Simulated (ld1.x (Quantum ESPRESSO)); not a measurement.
# A TM potential for F, from input to tests

Aim: build the potential from the settings below, then test how well it stands in for the atom: other configurations, scattering, ghost states and the plane-wave cutoff that it needs.

The numbers are computed with ld1.x (Quantum ESPRESSO) 7.5 (PBEsol, scalar-relativistic, spin-unpolarised reference atom).

### 1 The design

The settings as typed:

```json
{"element": "fluorine (F, Z = 9)", "type": "norm-conserving Troullier–Martins (Kleinman–Bylander form)", "frozen core": "[He]", "valence charge": "7", "reference configuration": "2s2 2p5", "partial waves": "2s (bound): rc 0.70 bohr; 2p (bound): rc 1.40 bohr; 3d channel at 0.35 Ry: rc 1.25 bohr", "local potential": "the d channel", "core correction": "a·sin(br)/r model core, default radius (core density twice the valence density)"}
```

The outer shells as boxes (Hund's rule for the drawing; the calculation is spin-unpolarised):

```
[He] core
2s [↑↓]
2p [↑↓][↑↓][↑ ]
```

An earlier all-electron run gives the scale for the radii.

All-electron outer shells of the reference configuration (PBEsol, scalar-relativistic, ld1.x):

```tsv
shell	level (eV)	outermost node (bohr)	outermost maximum (bohr)
1s	-661.16	–	0.11
2s	-29.72	0.24	0.76
2p	-11.05	–	0.71
```

### 2 Generation

File F.in:

```
 &input
   title='F', zed=9., rel=1, dft='PBESOL', iswitch=3,
   config='[He] 2s2 2p5 3d-2',
   nld=3, rlderiv=1.55, eminld=-4.0, emaxld=5.0, deld=0.02
 /
 &inputp
   pseudotype=2, tm=.true., lloc=2,
   nlcc=.true.,
   file_pseudopw='F.UPF', file_wfcaegen='ae.wfc', file_wfcncgen='nc.wfc', file_beta='beta', file_chi='chi'
 /
3
2S  1  0   2.00   0.00  0.70  0.70  0.0
2P  2  1   5.00   0.00  1.40  1.40  0.0
3D  3  2  -2.00   0.35  1.25  1.25  0.0
 &test
   configts(1)='2s2 2p5'
 /
```

On the command line:

```console
$ ld1.x < F.in > F.out
```

Output in F.out (without the banner and most projector matrices):

```text
     Program LD1 v.7.5
     --------------------------- All-electron run ----------------------------

     F
     scalar relativistic calculation

     atomic number is  9.00
     dft =PBESOL   lsd =0 sic =0 latt =0  beta=0.20 tr2=1.0E-14
     Exchange-correlation= PBESOL
                           (   1   4  10   8   0   0   0)
     mesh =1105 r(mesh) =  99.76081 a.u. xmin = -7.00 dx = 0.01250
     1 Ry =  13.60569312 eV, c = 137.03599908

     n l     nl                  e(Ry)          e(Ha)          e(eV)
     1 0     1S 1( 2.00)       -48.5945       -24.2973      -661.1624
     2 0     2S 1( 2.00)        -2.1844        -1.0922       -29.7204
     2 1     2P 1( 5.00)        -0.8123        -0.4061       -11.0517

     final scf error:  4.9E-15 reached in  22 iterations

     Etot =    -198.896219 Ry,     -99.448109 Ha,   -2706.120913 eV

     Ekin =     198.653027 Ry,      99.326514 Ha,    2702.812129 eV
     Encl =    -476.966171 Ry,    -238.483086 Ha,   -6489.455357 eV
     Eh   =      99.223089 Ry,      49.611545 Ha,    1349.998902 eV
     Exc  =     -19.806164 Ry,      -9.903082 Ha,    -269.476588 eV

     normalization and overlap integrals

     s(1S/1S) =  1.000000  <r> =   0.1767  <r2> =    0.0421  r(max) =   0.1139
     s(2S/2S) =  1.000000  <r> =   1.0060  <r2> =    1.2343  r(max) =   0.7617
     s(2P/2P) =  1.000000  <r> =   1.1047  <r2> =    1.6352  r(max) =   0.7066

     ------------------------ End of All-electron run ------------------------

     --------------------- Generating NC pseudopotential ---------------------

      Generating local pot.: lloc=2, matching radius rcloc =   1.2500

      Computing core charge for nlcc:

       r > 0.28 : true rho core
       r < 0.28 : rho core = a sin(br)/r    a=  19.32  b=   8.93

      Integrated core pseudo-charge :   0.93

      Wfc   2S  rcut= 0.707  Using Troullier-Martins method

      Wfc   2P  rcut= 1.388  Using Troullier-Martins method

     ------------------- End of pseudopotential generation -------------------

     [... the all-electron block is printed once more ...]


     Computing logarithmic derivative in   1.54349
     Computing logarithmic derivative in   1.54349
     Computing the partial wave expansion
     R is outside the sphere for l=    0 j= 0.00
     R is outside the sphere for l=    1 j= 0.00
       no projector for channel:   2

     ---------------------- Testing the pseudopotential ----------------------

     F
     scalar relativistic calculation

     atomic number is  9.00   valence charge is  7.00
     dft =PBESOL   lsd =0 sic =0 latt =0  beta=0.20 tr2=1.0E-14
     mesh =1105 r(mesh) =  99.76081 xmin = -7.00 dx = 0.01250

     n l     nl             e AE (Ry)        e PS (Ry)    De AE-PS (Ry)
     1 0     2S   1( 2.00)       -2.18441       -2.18447        0.00006
     2 1     2P   1( 5.00)       -0.81228       -0.81229        0.00001

     eps = 7.1E-17  iter =  6

     Etot =    -198.896219 Ry,     -99.448109 Ha,   -2706.120913 eV
     Etotps =   -50.233682 Ry,     -25.116841 Ha,    -683.464058 eV

     Ekin =      32.711441 Ry,      16.355720 Ha,     445.061823 eV
     Encl =    -109.924102 Ry,     -54.962051 Ha,   -1495.593597 eV
     Ehrt =      41.779920 Ry,      20.889960 Ha,     568.444766 eV
     Ecxc =     -11.682173 Ry,      -5.841087 Ha,    -158.944063 eV
     (Ecc =      -2.601658 Ry,      -1.300829 Ha,     -35.397358 eV)
     Epseu=      -3.118767 Ry,      -1.559384 Ha,     -42.432988 eV

     ---------------------- End of pseudopotential test ----------------------
```

Wall time 0.63 s (1 thread, shared host). (Generation and the later configuration tests together.)

Partial waves on a coarse radial grid (AE all-electron, PS pseudo):

```
r (bohr)   2p AE   2p PS
   0.070  0.0770  0.0278
   0.140  0.2309  0.1077
   0.210  0.3965  0.2297
   0.280  0.5456  0.3787
   0.350  0.6680  0.5365
   0.420  0.7621  0.6849
   0.490  0.8295  0.8088
   0.560  0.8732  0.8987
   0.630  0.8971  0.9519
   0.700  0.9050  0.9712
   0.770  0.9006  0.9637
   0.840  0.8866  0.9378
   0.910  0.8656  0.9016
   0.980  0.8397  0.8614
   1.050  0.8102  0.8212
   1.120  0.7785  0.7829
   1.190  0.7455  0.7467
   1.260  0.7118  0.7120
   1.330  0.6781  0.6781
   1.400  0.6448  0.6448
   1.470  0.6120  0.6120
   1.540  0.5802  0.5802
   1.610  0.5493  0.5493
   1.680  0.5195  0.5195
   1.750  0.4909  0.4909
   1.820  0.4636  0.4636
```

### 3 Testing the new file in other configurations

File F.test.in:

```
 &input
   title='F', zed=9., rel=1, dft='PBESOL', iswitch=2,
   config='[He] 2s2 2p5 3d-2'
 /
 &test
   file_pseudo='F.UPF', nconf=8,
   configts(1)='2s2 2p5',
   configts(2)='2s2 2p4',
   configts(3)='2s2 2p3',
   configts(4)='2s2 2p2',
   configts(5)='2s2 2p5.3',
   configts(6)='2s2 2p4.5',
   configts(7)='2s1 2p6',
   configts(8)='2s1 2p5'
 /
```

On the command line:

```console
$ ld1.x < F.test.in > F.test.out
```

F.test.out, the pseudopotential blocks:

```text
     ---------------------- Testing the pseudopotential ----------------------

     F
     scalar relativistic calculation

     atomic number is  9.00   valence charge is  7.00
     dft =PBESOL   lsd =0 sic =0 latt =0  beta=0.20 tr2=1.0E-14
     mesh =1105 r(mesh) =  99.76081 xmin = -7.00 dx = 0.01250

     n l     nl             e AE (Ry)        e PS (Ry)    De AE-PS (Ry)
     1 0     2S   1( 2.00)       -2.18441       -2.18447        0.00006
     2 1     2P   1( 5.00)       -0.81228       -0.81229        0.00001

     eps = 6.3E-17  iter =  6

     Etot =    -198.896219 Ry,     -99.448109 Ha,   -2706.120914 eV
     Etotps =   -50.233682 Ry,     -25.116841 Ha,    -683.464058 eV

     Ekin =      32.711441 Ry,      16.355720 Ha,     445.061823 eV
     Encl =    -109.924102 Ry,     -54.962051 Ha,   -1495.593597 eV
     Ehrt =      41.779920 Ry,      20.889960 Ha,     568.444766 eV
     Ecxc =     -11.682173 Ry,      -5.841087 Ha,    -158.944063 eV
     (Ecc =      -2.601658 Ry,      -1.300829 Ha,     -35.397358 eV)
     Epseu=      -3.118767 Ry,      -1.559384 Ha,     -42.432988 eV

     ---------------------- End of pseudopotential test ----------------------

     ---------------------- Testing the pseudopotential ----------------------

     F
     scalar relativistic calculation

     atomic number is  9.00   valence charge is  7.00
     dft =PBESOL   lsd =0 sic =0 latt =0  beta=0.20 tr2=1.0E-14
     mesh =1105 r(mesh) =  99.76081 xmin = -7.00 dx = 0.01250

     n l     nl             e AE (Ry)        e PS (Ry)    De AE-PS (Ry)
     1 0     2S   1( 2.00)       -3.46782       -3.47013        0.00231
     2 1     2P   1( 4.00)       -2.07413       -2.07014       -0.00399

     eps = 6.6E-15  iter =  8

     Etot =    -197.476466 Ry,     -98.738233 Ha,   -2686.804198 eV
     Etotps =   -48.815124 Ry,     -24.407562 Ha,    -664.163592 eV
     dEtot_ae =       1.419752 Ry
     dEtot_ps =       1.418558 Ry,   Delta E=       0.001194 Ry

     Ekin =      30.534986 Ry,      15.267493 Ha,     415.449651 eV
     Encl =     -99.452204 Ry,     -49.726102 Ha,   -1353.116172 eV
     Ehrt =      33.251282 Ry,      16.625641 Ha,     452.406734 eV
     Ecxc =     -10.656083 Ry,      -5.328041 Ha,    -144.983391 eV
     (Ecc =      -2.601658 Ry,      -1.300829 Ha,     -35.397358 eV)
     Epseu=      -2.493104 Ry,      -1.246552 Ha,     -33.920414 eV

     ---------------------- End of pseudopotential test ----------------------

     ---------------------- Testing the pseudopotential ----------------------

     F
     scalar relativistic calculation

     atomic number is  9.00   valence charge is  7.00
     dft =PBESOL   lsd =0 sic =0 latt =0  beta=0.20 tr2=1.0E-14
     mesh =1105 r(mesh) =  99.76081 xmin = -7.00 dx = 0.01250

     n l     nl             e AE (Ry)        e PS (Ry)    De AE-PS (Ry)
     1 0     2S   1( 2.00)       -4.97983       -4.97921       -0.00062
     2 1     2P   1( 3.00)       -3.59242       -3.57037       -0.02205  !

     eps = 4.9E-15  iter =  7

     Etot =    -194.663071 Ry,     -97.331535 Ha,   -2648.526005 eV
     Etotps =   -46.012928 Ry,     -23.006464 Ha,    -626.037778 eV
     dEtot_ae =       4.233148 Ry
     dEtot_ps =       4.220754 Ry,   Delta E=       0.012394 Ry

     Ekin =      26.833414 Ry,      13.416707 Ha,     365.087202 eV
     Encl =     -86.608016 Ry,     -43.304008 Ha,   -1178.362094 eV
     Ehrt =      24.616478 Ry,      12.308239 Ha,     334.924247 eV
     Ecxc =      -9.405957 Ry,      -4.702979 Ha,    -127.974570 eV
     (Ecc =      -2.601658 Ry,      -1.300829 Ha,     -35.397358 eV)
     Epseu=      -1.448847 Ry,      -0.724423 Ha,     -19.712563 eV

     ---------------------- End of pseudopotential test ----------------------

     ---------------------- Testing the pseudopotential ----------------------

     F
     scalar relativistic calculation

     atomic number is  9.00   valence charge is  7.00
     dft =PBESOL   lsd =0 sic =0 latt =0  beta=0.20 tr2=1.0E-14
     mesh =1105 r(mesh) =  99.76081 xmin = -7.00 dx = 0.01250

     n l     nl             e AE (Ry)        e PS (Ry)    De AE-PS (Ry)
     1 0     2S   1( 2.00)       -6.68351       -6.66676       -0.01675  !
     2 1     2P   1( 2.00)       -5.33500       -5.26768       -0.06733  !

     eps = 3.1E-16  iter =  7

     Etot =    -190.217225 Ry,     -95.108612 Ha,   -2588.037187 eV
     Etotps =   -41.608719 Ry,     -20.804360 Ha,    -566.115468 eV
     dEtot_ae =       8.678994 Ry
     dEtot_ps =       8.624962 Ry,   Delta E=       0.054032 Ry

     Ekin =      21.571103 Ry,      10.785551 Ha,     293.489805 eV
     Encl =     -71.800682 Ry,     -35.900341 Ha,    -976.898041 eV
     Ehrt =      16.589899 Ry,       8.294949 Ha,     225.717074 eV
     Ecxc =      -8.006232 Ry,      -4.003116 Ha,    -108.930339 eV
     (Ecc =      -2.601658 Ry,      -1.300829 Ha,     -35.397358 eV)
     Epseu=       0.037193 Ry,       0.018596 Ha,       0.506032 eV

     ---------------------- End of pseudopotential test ----------------------

     ---------------------- Testing the pseudopotential ----------------------

     F
     scalar relativistic calculation

     atomic number is  9.00   valence charge is  7.00
     dft =PBESOL   lsd =0 sic =0 latt =0  beta=0.20 tr2=1.0E-14
     mesh =1105 r(mesh) =  99.76081 xmin = -7.00 dx = 0.01250

     n l     nl             e AE (Ry)        e PS (Ry)    De AE-PS (Ry)
     1 0     2S   1( 2.00)       -1.85443       -1.85375       -0.00068
     2 1     2P   1( 5.30)       -0.49277       -0.49281        0.00004

     eps = 1.1E-16  iter = 10

     Etot =    -199.091187 Ry,     -99.545594 Ha,   -2708.773594 eV
     Etotps =   -50.428682 Ry,     -25.214341 Ha,    -686.117176 eV
     dEtot_ae =      -0.194968 Ry
     dEtot_ps =      -0.195001 Ry,   Delta E=       0.000032 Ry

     Ekin =      33.078155 Ry,      16.539077 Ha,     450.051224 eV
     Encl =    -112.510573 Ry,     -56.255286 Ha,   -1530.784328 eV
     Ehrt =      44.164300 Ry,      22.082150 Ha,     600.885918 eV
     Ecxc =     -11.931611 Ry,      -5.965805 Ha,    -162.337832 eV
     (Ecc =      -2.601658 Ry,      -1.300829 Ha,     -35.397358 eV)
     Epseu=      -3.228954 Ry,      -1.614477 Ha,     -43.932159 eV

     ---------------------- End of pseudopotential test ----------------------

     ---------------------- Testing the pseudopotential ----------------------

     F
     scalar relativistic calculation

     atomic number is  9.00   valence charge is  7.00
     dft =PBESOL   lsd =0 sic =0 latt =0  beta=0.20 tr2=1.0E-14
     mesh =1105 r(mesh) =  99.76081 xmin = -7.00 dx = 0.01250

     n l     nl             e AE (Ry)        e PS (Ry)    De AE-PS (Ry)
     1 0     2S   1( 2.00)       -2.79410       -2.79551        0.00141
     2 1     2P   1( 4.50)       -1.40819       -1.40725       -0.00094

     eps = 2.8E-15  iter =  8

     Etot =    -198.344238 Ry,     -99.172119 Ha,   -2698.610838 eV
     Etotps =   -49.681832 Ry,     -24.840916 Ha,    -675.955761 eV
     dEtot_ae =       0.551980 Ry
     dEtot_ps =       0.551850 Ry,   Delta E=       0.000131 Ry

     Ekin =      31.809695 Ry,      15.904848 Ha,     432.792953 eV
     Encl =    -105.017370 Ry,     -52.508685 Ha,   -1428.834106 eV
     Ehrt =      37.584880 Ry,      18.792440 Ha,     511.368342 eV
     Ecxc =     -11.202548 Ry,      -5.601274 Ha,    -152.418432 eV
     (Ecc =      -2.601658 Ry,      -1.300829 Ha,     -35.397358 eV)
     Epseu=      -2.856489 Ry,      -1.428245 Ha,     -38.864519 eV

     ---------------------- End of pseudopotential test ----------------------

     ---------------------- Testing the pseudopotential ----------------------

     F
     scalar relativistic calculation

     atomic number is  9.00   valence charge is  7.00
     dft =PBESOL   lsd =0 sic =0 latt =0  beta=0.20 tr2=1.0E-14
     mesh =1105 r(mesh) =  99.76081 xmin = -7.00 dx = 0.01250

     n l     nl             e AE (Ry)        e PS (Ry)    De AE-PS (Ry)
     1 0     2S   1( 1.00)       -2.22012       -2.22062        0.00050
     2 1     2P   1( 6.00)       -0.84401       -0.84684        0.00283

     eps = 4.8E-16  iter =  9

     Etot =    -197.522087 Ry,     -98.761043 Ha,   -2687.424895 eV
     Etotps =   -48.860676 Ry,     -24.430338 Ha,    -664.783359 eV
     dEtot_ae =       1.374132 Ry
     dEtot_ps =       1.373006 Ry,   Delta E=       0.001126 Ry

     Ekin =      36.563563 Ry,      18.281781 Ha,     497.472617 eV
     Encl =    -109.658706 Ry,     -54.829353 Ha,   -1491.982696 eV
     Ehrt =      41.521818 Ry,      20.760909 Ha,     564.933116 eV
     Ecxc =     -11.628017 Ry,      -5.814009 Ha,    -158.207231 eV
     (Ecc =      -2.601658 Ry,      -1.300829 Ha,     -35.397358 eV)
     Epseu=      -5.659334 Ry,      -2.829667 Ha,     -76.999165 eV

     ---------------------- End of pseudopotential test ----------------------

     ---------------------- Testing the pseudopotential ----------------------

     F
     scalar relativistic calculation

     atomic number is  9.00   valence charge is  7.00
     dft =PBESOL   lsd =0 sic =0 latt =0  beta=0.20 tr2=1.0E-14
     mesh =1105 r(mesh) =  99.76081 xmin = -7.00 dx = 0.01250

     n l     nl             e AE (Ry)        e PS (Ry)    De AE-PS (Ry)
     1 0     2S   1( 1.00)       -3.48092       -3.48856        0.00763  !
     2 1     2P   1( 5.00)       -2.08348       -2.08850        0.00501  !

     eps = 6.3E-15  iter = 15

     Etot =    -196.080875 Ry,     -98.040438 Ha,   -2667.816217 eV
     Etotps =   -47.415094 Ry,     -23.707547 Ha,    -645.115217 eV
     dEtot_ae =       2.815343 Ry
     dEtot_ps =       2.818588 Ry,   Delta E=      -0.003245 Ry

     Ekin =      34.755607 Ry,      17.377803 Ha,     472.874120 eV
     Encl =     -99.398288 Ry,     -49.699144 Ha,   -1352.382604 eV
     Ehrt =      33.134298 Ry,      16.567149 Ha,     450.815093 eV
     Ecxc =     -10.625868 Ry,      -5.312934 Ha,    -144.572293 eV
     (Ecc =      -2.601658 Ry,      -1.300829 Ha,     -35.397358 eV)
     Epseu=      -5.280843 Ry,      -2.640422 Ha,     -71.849533 eV

     ---------------------- End of pseudopotential test ----------------------
```

Excitation and ionisation energies from 2s2 2p5, with the error of the potential.

```csv
valence configuration,charge,ΔE all-electron (eV),error AE − PS (meV)
2s2 2p4,+1,19.317,+16
2s2 2p3,+2,57.595,+169
2s2 2p2,+3,118.084,+735
2s2 2p5.3,-0.3,-2.653,+0.4
2s2 2p4.5,+0.5,7.510,+1.8
2s1 2p6,0,18.696,+15
2s1 2p5,+1,38.305,-44
```

### 4 Scattering by logarithmic derivatives

Taken from the files of the generation run. The phase is arctan(r·u′/u) with u = r·R, unwrapped, with energies in Ry. A pole is an energy at which the radial function vanishes at the test radius. The pseudo phase is shifted by a multiple of π to meet the all-electron one at the reference energy. Levels narrower than the energy grid can be missing from the poles. The last column is the largest difference on the grid between −1 and +1 Ry.

| channel | radius (bohr) | reference (Ry) | poles AE | poles PS | window around the reference with phases within 0.05 rad (Ry) | largest difference near zero (rad) |
| --- | --- | --- | --- | --- | --- | --- |
| s | 1.54 | -2.18 | -0.99 | -0.99 | below 4.8 | 0.001 |
| p | 1.54 | -0.81 | 0.35 | 0.37 | below 4.1 | 0.004 |
| d | 1.54 | 0.35 | none | none | the whole range | 0.000 |

Phases (rad) along the scan:

```
E (Ry)    p AE    p PS    d AE    d PS
 -4.00   1.205   1.206   1.305   1.305
 -3.52   1.168   1.169   1.294   1.294
 -3.04   1.115   1.116   1.282   1.282
 -2.56   1.033   1.034   1.269   1.269
 -2.08   0.885   0.887   1.253   1.253
 -1.60   0.552   0.554   1.235   1.235
 -1.12  -0.280  -0.280   1.214   1.214
 -0.64  -1.089  -1.089   1.188   1.188
 -0.16  -1.412  -1.411   1.158   1.158
  0.32  -1.563  -1.560   1.120   1.120
  0.80  -1.654  -1.650   1.072   1.072
  1.28  -1.721  -1.715   1.010   1.010
  1.76  -1.777  -1.770   0.925   0.925
  2.24  -1.831  -1.821   0.805   0.805
  2.72  -1.888  -1.873   0.628   0.629
  3.20  -1.954  -1.932   0.363   0.365
  3.68  -2.035  -2.001  -0.007  -0.004
  4.16  -2.143  -2.090  -0.419  -0.416
  4.64  -2.297  -2.210  -0.761  -0.757
```

### 5 Plane-wave convergence, by spherical Bessel functions

A separate test, outside the generator: the pseudo-atom's Hamiltonian at the reference potential is diagonalised in spherical Bessel functions j_l(qr) that vanish at 20 bohr, with q² up to the cutoff.

All-electron valence levels (Ry): 2s -2.1844, 2p -0.8123. The lowest levels of each channel (Ry) by cutoff; the last column sums, over occupied levels, occupation times the distance from the level at 400 Ry. A positive value at high cutoff is not a bound level.

```
cutoff (Ry)     s #1     p #1    d #1    f #1  Σ f·Δε (mRy)
          8  -1.8927  -0.0076  0.0807  0.1213        4606.8
         18  -1.9687  -0.2140  0.0807  0.1213        3423.0
         35  -2.0300  -0.6246  0.0807  0.1213        1247.1
         55  -2.1262  -0.7890  0.0807  0.1213         232.6
         80  -2.1697  -0.8117  0.0807  0.1213          31.9
        120  -2.1800  -0.8121  0.0807  0.1213           9.7
        200  -2.1828  -0.8123  0.0807  0.1213           3.2
        260  -2.1842  -0.8123  0.0807  0.1213           0.4
        350  -2.1843  -0.8123  0.0807  0.1213           0.1
        400  -2.1844  -0.8123  0.0807  0.1213           0.0
```

The sum stays within 10 mRy from 120 Ry and within 1 mRy from 260 Ry. The sum leaves out empty levels, which can need more. Ghost test: no level below the all-electron spectrum of its channel (s, p, d, f tested).

### 6 Outcome

| quantity | value |
| --- | --- |
| cutoffs for 10 and 1 mRy, occupied levels | 120 Ry and 260 Ry |
| bound ghosts | none found |
| largest test error (AE − PS) | +735 meV, for 2s2 2p2 |
| largest phase difference near zero energy, channels read | 0.004 rad |

In words: The worst unpolarised test, 2s2 2p2, is off by 735 meV on 118.1 eV; by total energies transferability rates as poor. That test lies far up in energy; among those under 40 eV, nearer to bonding, the largest error is 44 meV. By its cutoff, 120 Ry for the looser tolerance, it is hard. The slowest occupied level is 2s: taken alone it needs 230 Ry to come within 1 mRy, against 80 Ry for 2p. No bound ghost shows below the valence levels. Near zero energy the phases of the channels with partial waves agree within 0.004 rad. These are tests on the free atom; a crystal test is still owed.
